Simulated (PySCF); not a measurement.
# CrF₅ (-3): ligand-field states, part 2 of 2

PySCF 2.14.0. Atoms count from 0. The steps go on from the part before.

## 5. Ligand-field states: state-averaged CASSCF (apical angle at 105°) in water

What the job is given:

```
{"job": {"kind": "lf", "basis": {"metal": "x2c-TZVPall", "ligand": "x2c-SVPall"}, "nevpt": true, "solvent": "water", "reuse": true}, "charge": -3, "metal": "Cr", "open_shell": "d4"}
Cr     0.000000     0.000000     0.000000
F      0.000000     0.000000     2.040000
F      1.970489     0.000000    -0.527991
F     -1.970489     0.000000    -0.527991
F      0.000000     1.970489    -0.527991
F     -0.000000    -1.970489    -0.527991
```

With the program's defaults for keys left out, this is: state-averaged CASSCF of the metal d shell, SC-NEVPT2 on the averaged canonical orbitals, state-interaction spin-orbit coupling.

What it wrote:

```text
basis functions 118, electrons 72, active (4e, 5o)
start from the orbitals of the previous structure
stage 1: DIIS on the effective Fock matrix, level shift 0.30
cycle   1  E = -1546.2263434742  dE = -1.546e+03  max|g| = 1.089e+00
cycle   2  E = -1547.1570789376  dE = -9.307e-01  max|g| = 3.663e-01
cycle   3  E = -1547.2392148777  dE = -8.214e-02  max|g| = 1.402e-01
cycle   4  E = -1547.2513062314  dE = -1.209e-02  max|g| = 5.889e-02
cycle   5  E = -1547.2539420239  dE = -2.636e-03  max|g| = 2.098e-02
cycle   6  E = -1547.2544601228  dE = -5.181e-04  max|g| = 8.915e-03
cycle   7  E = -1547.2546080894  dE = -1.480e-04  max|g| = 4.308e-03
cycle   8  E = -1547.2546522922  dE = -4.420e-05  max|g| = 2.400e-03
cycle   9  E = -1547.2546647373  dE = -1.245e-05  max|g| = 1.284e-03
cycle  10  E = -1547.2546683481  dE = -3.611e-06  max|g| = 6.557e-04
cycle  11  E = -1547.2546694876  dE = -1.140e-06  max|g| = 3.866e-04
cycle  12  E = -1547.2546697764  dE = -2.888e-07  max|g| = 2.249e-04
cycle  13  E = -1547.2546698420  dE = -6.559e-08  max|g| = 1.277e-04
cycle  14  E = -1547.2546698586  dE = -1.660e-08  max|g| = 6.802e-05
cycle  15  E = -1547.2546698638  dE = -5.269e-09  max|g| = 3.622e-05
cycle  16  E = -1547.2546698653  dE = -1.506e-09  max|g| = 1.844e-05
cycle  17  E = -1547.2546698657  dE = -3.520e-10  max|g| = 9.271e-06
converged average energy = -1547.2546698657

 mult deg   label        CASSCF/cm-1   NEVPT2/cm-1
   5   1   5B1                 0.0           0.0
   5   1   5A1              6849.7        8208.4
   5   1   5B2              8969.5       10610.9
   5   2   5E               9576.3       11051.1
   3   1   3A2             18283.6       16788.4
   3   2   3E              18472.4       16967.6
   3   1   3B1             19870.7       18667.8
   3   2   3E              21266.9       19431.9
   3   1   3A2             22090.6       20016.9
   3   1   3A1             22563.4       21290.5
   3   1   3B1             24629.5       22364.5
   3   1   3B2             25373.7       24386.4
   1   1   1B2             28125.5       25125.6
   3   2   3E              26736.7       25481.2
   3   2   3E              26237.1       25604.5
   1   2   1E              27829.3       25888.2
   1   1   1A1             27787.7       25964.8
   1   1   1B1             27838.7       26048.4
   1   2   1E              29964.8       27005.0
   3   1   3A1             28105.7       27238.1
   3   1   3B1             29728.8       28576.7
   3   1   3A2             28591.9       28581.5
   3   1   3B2             29129.1       28676.4
   3   2   3E              30012.2       29111.9
   3   2   3E              29697.9       29154.9
   1   1   1A1             32332.0       29378.7
   1   1   1A1             33336.2       29950.8
   1   1   1A2             32784.0       30457.5
   3   1   3A1             31719.2       30560.8
   1   1   1B1             32584.7       31048.6
   3   1   3A2             32155.4       31212.5
   3   2   3E              33173.0       32105.9
   1   1   1B2             34428.6       33274.6
   1   2   1E              35296.4       33979.2
   3   1   3B2             35119.6       34087.6
   3   1   3A1             37198.0       34147.1
   3   1   3B1             37210.7       34357.9
   3   1   3A2             35649.6       35164.9
   3   2   3E              38511.2       35377.5
   1   1   1B1             38622.1       35946.9
   3   1   3B2             39344.2       36024.9
   1   2   1E              37154.1       36298.1
   1   1   1A1             39141.2       36414.0
   3   2   3E              37416.4       36994.8
   1   1   1B2             38946.0       38433.0
   1   1   1A1             42652.9       39472.2
   1   1   1A2             40577.3       39525.2
   1   2   1E              43225.0       40883.0
   1   1   1B2             45926.5       41893.7
   1   1   1B1             44064.0       42370.0
   1   2   1E              45609.3       43492.3
   1   2   1E              48172.0       44015.2
   1   1   1A2             48135.6       44031.4
   1   1   1A1             48822.2       46474.7
   1   1   1B1             51559.6       47371.3
   3   1   3A2             55468.3       49478.2
   1   2   1E              53506.3       49672.3
   3   2   3E              55694.5       50263.8
   1   1   1B2             54110.8       51657.0
   3   1   3A2             58164.0       52401.2

spin-orbit levels / cm-1
      0.00  x1  5B1 1.00
      0.01  x1  5B1 1.00
      5.59  x2  5B1 1.00
      7.46  x1  5B1 1.00
   8189.44  x1  5A1 0.99
   8194.43  x2  5A1 0.99
   8209.38  x1  5A1 1.00
   8209.42  x1  5A1 1.00
  10580.64  x1  5B2 0.94 5E 0.06
  10586.29  x2  5B2 0.94 5E 0.06
  10604.18  x1  5B2 0.96 5E 0.04
  10604.87  x1  5B2 0.96 5E 0.04
  10945.57  x2  5E 1.00
  11014.95  x1  5E 0.96 5B2 0.04
  11028.06  x1  5E 0.95 5B2 0.04
  11081.93  x2  5E 0.96 5B2 0.03
  11121.05  x1  5E 1.00
  11154.28  x1  5E 0.93 5B2 0.06
  11187.70  x2  5E 0.97
  16786.45  x1  3A2 0.97
  16789.70  x2  3A2 1.00
  16900.05  x1  3E 0.97
  16913.59  x1  3E 1.00
  16970.21  x2  3E 1.00
  17024.73  x1  3E 1.00
  17036.95  x1  3E 1.00
  18668.73  x2  3B1 1.00
  18675.69  x1  3B1 1.00
  19216.61  x1  3E 0.88 3A2 0.11
  19329.29  x1  3E 1.00
```

Wall time 7.3 s (1 thread of Arm Neoverse V1, shared host); peak memory 0.31 GiB.

In short:

| quantity | value |
| --- | --- |
| spin-orbit constant ζ | 229 cm⁻¹ |

Powder susceptibility:

| T (K) | χT (cm³ K/mol) | μ(eff) |
| --- | --- | --- |
| 2 | 2.398 | 4.38 |
| 20 | 2.930 | 4.84 |
| 100 | 2.954 | 4.86 |
| 300 | 2.971 | 4.87 |

## 6. Ligand-field states: state-averaged CASSCF (apical angle at 110°) in water

What the job is given:

```
{"job": {"kind": "lf", "basis": {"metal": "x2c-TZVPall", "ligand": "x2c-SVPall"}, "nevpt": true, "solvent": "water", "reuse": true}, "charge": -3, "metal": "Cr", "open_shell": "d4"}
Cr     0.000000     0.000000     0.000000
F      0.000000     0.000000     2.040000
F      1.916973     0.000000    -0.697721
F     -1.916973     0.000000    -0.697721
F      0.000000     1.916973    -0.697721
F     -0.000000    -1.916973    -0.697721
```

Level: state-averaged CASSCF of the metal d shell, SC-NEVPT2 on the averaged canonical orbitals, state-interaction spin-orbit coupling.

What it wrote:

```text
basis functions 118, electrons 72, active (4e, 5o)
start from the orbitals of the previous structure
stage 1: DIIS on the effective Fock matrix, level shift 0.30
cycle   1  E = -1546.9468699061  dE = -1.547e+03  max|g| = 8.376e-01
cycle   2  E = -1547.2211098710  dE = -2.742e-01  max|g| = 2.068e-01
cycle   3  E = -1547.2430994165  dE = -2.199e-02  max|g| = 6.343e-02
cycle   4  E = -1547.2462243274  dE = -3.125e-03  max|g| = 2.424e-02
cycle   5  E = -1547.2468546754  dE = -6.303e-04  max|g| = 8.943e-03
cycle   6  E = -1547.2469874870  dE = -1.328e-04  max|g| = 4.305e-03
cycle   7  E = -1547.2470250909  dE = -3.760e-05  max|g| = 2.065e-03
cycle   8  E = -1547.2470361602  dE = -1.107e-05  max|g| = 9.209e-04
cycle   9  E = -1547.2470394528  dE = -3.293e-06  max|g| = 6.023e-04
cycle  10  E = -1547.2470404706  dE = -1.018e-06  max|g| = 3.683e-04
cycle  11  E = -1547.2470407667  dE = -2.960e-07  max|g| = 2.196e-04
cycle  12  E = -1547.2470408431  dE = -7.642e-08  max|g| = 1.256e-04
cycle  13  E = -1547.2470408606  dE = -1.745e-08  max|g| = 7.188e-05
cycle  14  E = -1547.2470408653  dE = -4.709e-09  max|g| = 3.852e-05
cycle  15  E = -1547.2470408666  dE = -1.333e-09  max|g| = 2.046e-05
cycle  16  E = -1547.2470408670  dE = -3.859e-10  max|g| = 1.035e-05
cycle  17  E = -1547.2470408671  dE = -8.322e-11  max|g| = 5.230e-06
converged average energy = -1547.2470408671

 mult deg   label        CASSCF/cm-1   NEVPT2/cm-1
   5   1   5B1                 0.0           0.0
   5   1   5A1              5396.4        6369.8
   5   2   5E               7564.6        8888.6
   5   1   5B2              8289.6        9795.1
   3   1   3A2             17734.4       15961.2
   3   2   3E              18620.0       17122.5
   3   2   3E              20265.7       18255.5
   3   1   3B1             19743.0       18631.8
   3   1   3A2             21627.8       19621.2
   3   1   3A1             22223.5       21099.5
   3   1   3B1             24302.8       22104.9
   3   1   3B2             24389.4       23314.3
   1   1   1B2             27407.9       24243.5
   3   2   3E              25842.8       24695.4
   3   2   3E              25542.1       25093.2
   3   1   3A1             26830.9       25458.4
   1   1   1B1             27511.0       25573.5
   1   1   1A1             27609.1       25671.2
   1   2   1E              29139.6       25927.0
   1   2   1E              27825.8       25992.5
   3   1   3B1             28279.5       26882.8
   3   2   3E              28037.6       27260.2
   3   2   3E              28674.9       27382.3
   3   1   3A2             27541.3       27472.7
   3   1   3B2             28455.8       27936.3
   3   1   3A1             30511.2       29022.5
   1   1   1A1             31939.7       29136.2
   1   1   1A1             32584.4       29213.8
   3   1   3A2             30605.5       29650.8
   1   1   1B1             31605.5       30073.0
   1   1   1A2             32359.8       30115.0
   3   2   3E              31741.1       30691.5
   3   1   3B1             35209.6       31882.4
   1   1   1B2             33345.4       32008.2
   3   1   3B2             33752.5       32733.4
   3   1   3A1             36107.0       32901.9
   3   1   3A2             33841.4       33224.8
   1   2   1E              34837.7       33600.3
   3   2   3E              37065.2       33732.3
   3   1   3B2             37939.2       34375.3
   1   2   1E              35549.6       34469.8
   3   2   3E              35185.7       34631.7
   1   1   1B1             37590.1       34686.1
   1   1   1A1             38912.8       35954.1
   1   1   1A2             38508.0       37276.0
   1   1   1B2             37954.4       37389.3
   1   1   1A1             41162.1       37967.3
   1   2   1E              41817.4       39855.9
   1   1   1B1             42006.7       40000.3
   1   2   1E              43857.4       41390.3
   1   1   1B2             45373.1       41463.2
   1   2   1E              47707.6       43236.9
   1   1   1A2             47685.6       43346.9
   1   1   1A1             46711.4       44314.0
   1   1   1B1             50388.3       46288.3
   1   2   1E              51071.4       47103.1
   3   2   3E              54612.6       48679.2
   1   1   1B2             51657.7       48802.1
   3   1   3A2             55499.6       49445.8
   3   1   3A2             56702.8       50660.4

spin-orbit levels / cm-1
      0.00  x1  5B1 1.00
      0.01  x1  5B1 1.00
      5.69  x2  5B1 1.00
      7.58  x1  5B1 1.00
   6349.82  x1  5A1 0.99
   6355.18  x2  5A1 0.99
   6371.27  x1  5A1 1.00
   6371.31  x1  5A1 1.00
   8783.25  x2  5E 1.00
   8829.69  x1  5E 0.99
   8846.66  x1  5E 0.98
   8892.89  x2  5E 0.98
   8937.25  x1  5E 0.97
   8962.22  x1  5E 1.00
   9008.91  x2  5E 0.99
   9812.73  x1  5B2 0.99
   9812.80  x1  5B2 0.99
   9821.08  x2  5B2 0.98
   9823.73  x1  5B2 0.97
  15954.87  x1  3A2 0.99
  15960.14  x2  3A2 0.99
  17070.75  x1  3E 0.99
  17082.48  x1  3E 1.00
  17127.57  x2  3E 1.00
  17159.76  x1  3E 1.00
  17178.98  x1  3E 1.00
  18070.16  x1  3E 0.95 3A2 0.04
  18132.48  x1  3E 1.00
  18245.78  x2  3E 0.97
  18401.42  x1  3E 0.98
```

Wall time 7.2 s (1 thread of Arm Neoverse V1, shared host); peak memory 0.31 GiB.

In short:

| quantity | value |
| --- | --- |
| spin-orbit constant ζ | 228 cm⁻¹ |

Powder susceptibility:

| T (K) | χT (cm³ K/mol) | μ(eff) |
| --- | --- | --- |
| 2 | 2.383 | 4.37 |
| 20 | 2.922 | 4.83 |
| 100 | 2.947 | 4.85 |
| 300 | 2.967 | 4.87 |

## 7. The runs side by side

From the NEVPT2 states (cm⁻¹; the spread is that of the fitted one-electron ligand-field levels):

| step | setting | ground state | next state | orbital spread | Racah B | ζ | μ(eff), 300 K |
| --- | --- | --- | --- | --- | --- | --- | --- |
| 2 | as given | 5B1 | 5A1 at 9914 | 11823 | 856 | 229 | 4.88 |
| 3 | apical angle at 90 | 5B1 | 5B2 at 11815 | 13704 | 860 | 230 | 4.88 |
| 4 | apical angle at 95 | 5B1 | 5A1 at 11292 | 13034 | 860 | 229 | 4.88 |
| 5 | apical angle at 105 | 5B1 | 5A1 at 8208 | 10175 | 848 | 229 | 4.87 |
| 6 | apical angle at 110 | 5B1 | 5A1 at 6370 | 9099 | 838 | 228 | 4.87 |

## 8. Results

The summary covers parts 1 to 2.

| quantity | value |
| --- | --- |
| spin-orbit constant ζ (step 2, state-averaged CASSCF in water) | 229 cm⁻¹ |
| ground multiplicity, μ(eff) at 300 K (step 2, 5 donors at 2.04 Å) | 5, 4.88 μB |
| ground multiplicity, μ(eff) at 300 K (step 3, 5 donors at 2.04 Å) | 5, 4.88 μB |
| ground multiplicity, μ(eff) at 300 K (step 4, 5 donors at 2.04 Å) | 5, 4.88 μB |
| ground multiplicity, μ(eff) at 300 K (step 5, 5 donors at 2.04 Å) | 5, 4.87 μB |
| ground multiplicity, μ(eff) at 300 K (step 6, 5 donors at 2.04 Å) | 5, 4.87 μB |

In step 2, χT goes from 2.41 at 2 K to 2.97 cm³ K/mol at 300 K, as higher levels fill or mix in. The spread of the ligand-field levels runs from 9099 cm⁻¹ (apical angle at 110) to 13704 cm⁻¹ (apical angle at 90); μ(eff) at 300 K: 4.87 to 4.88 μB.
